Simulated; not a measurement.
# C2H4SeSi: an energy map over bond length C1–C2 and bond length C1–H6

Aim: map the energy of C₂H₄SeSi, SMILES C=C1[SiH2][Se]1 over two coordinates, and find its wells, ridges and stiffness.

The runs use an electronic-structure code; RKS B3LYP-D4/def2-SVP.

### 1 Starting geometry

8 atoms, charge 0, spin multiplicity 1.

Atoms are counted from 1 here; the program's logs count them from 0.

Bond lengths: C1–C2 1.341 Å, C1–H5 1.102 Å, C1–H6 1.103 Å, C2–Si3 1.832 Å, C2–Se4 1.964 Å, Si3–Se4 2.286 Å, Si3–H7 1.499 Å, Si3–H8 1.499 Å. Angles: C2–C1–H5 122.6°, C2–C1–H6 119.9°, H5–C1–H6 117.5°, C1–C2–Si3 152.1°, C1–C2–Se4 133.9°, Si3–C2–Se4 73.9°, C2–Si3–Se4 55.7°, C2–Si3–H7 120.2°, C2–Si3–H8 120.1°, Se4–Si3–H7 118.3°, Se4–Si3–H8 118.4°, H7–Si3–H8 112.8°, C2–Se4–Si3 50.4°.

As a file:

```xyz
8

C    -0.5814    1.4956   -0.2169
C    -0.1608    0.2245   -0.2913
Si    0.5991   -1.2749    0.4368
Se   -0.1553   -1.1283   -1.7156
H    -1.0435    2.0194   -1.0698
H    -0.4700    2.0568    0.7257
H     2.0785   -1.3349    0.6686
H    -0.1746   -2.1153    1.4068
```

This geometry comes from a loose relaxation at PBE in a small basis, which is not shown.

### 3 Plan of the scan

First coordinate, bond length C1–C2: 11 values from 1.092 to 1.997 Å. Second coordinate, bond length C1–H6: 11 values from 0.920 to 1.424 Å.

Nothing else is relaxed (all other coordinates rigid). Energies count from the relaxed molecule at the same level. Points are written as (first, second).

(The set-up runs are not shown.)

### 4 The run at (1.364 Å, 1.071 Å)

Contents of input.yaml:

```yaml
crystal:
  periodic: [false, false, false]
  atoms:
    - { symbol: C, position_ang: [-0.577082, 1.487645, -0.213219] }
    - { symbol: C, position_ang: [-0.149217, 0.194405, -0.283621] }
    - { symbol: Si, position_ang: [0.606374, -1.303142, 0.43039] }
    - { symbol: Se, position_ang: [-0.14688, -1.157257, -1.717511] }
    - { symbol: H, position_ang: [-1.035185, 2.005288, -1.062151] }
    - { symbol: H, position_ang: [-0.47153, 2.039898, 0.698327] }
    - { symbol: H, position_ang: [2.070993, -1.356663, 0.667139] }
    - { symbol: H, position_ang: [-0.157032, -2.133423, 1.395724] }
basis:
  gaussian: { orbitals: def2-SVP }
hamiltonian:
  xc: { name: B3LYP }
  dispersion: d4
output:
  forces: true
```

Launch:

```sh
dft run input.yaml --threads 1 --pin off --max-ram 2560MiB --backend cpu --events-out ev --progress --plain --runs-dir out
```

The session goes on with these runs: the other points that were computed.

Before running it: what results should come out? Wanted: lowest point; highest computed point; dipole moment.

The runs gave:

| quantity | value |
| --- | --- |
| lowest point | (1.364 Å, 1.071 Å), 0.040 eV |
| highest computed point | (1.997 Å, 1.424 Å), 5.71 eV above the lowest |
| dipole moment (D) | 1.24 at (1.635 Å, 1.424 Å) to 1.75 at (1.092 Å, 0.920 Å); 1.42 at the lowest point |
| time for the whole task | 19 min on 1 thread, shared host |

What this shows: The lowest computed point is at (1.364 Å, 1.071 Å), 0.040 eV from the relaxed molecule at the same level. No other kind of well shows on this grid. The highest computed point, (1.997 Å, 1.424 Å), lies 5.71 eV above the lowest. Round the minimum the two coordinates are nearly uncoupled.

Hardware for the timed run behind this: one thread of Arm Neoverse N1. The machine was shared with other jobs. The program was a development build.
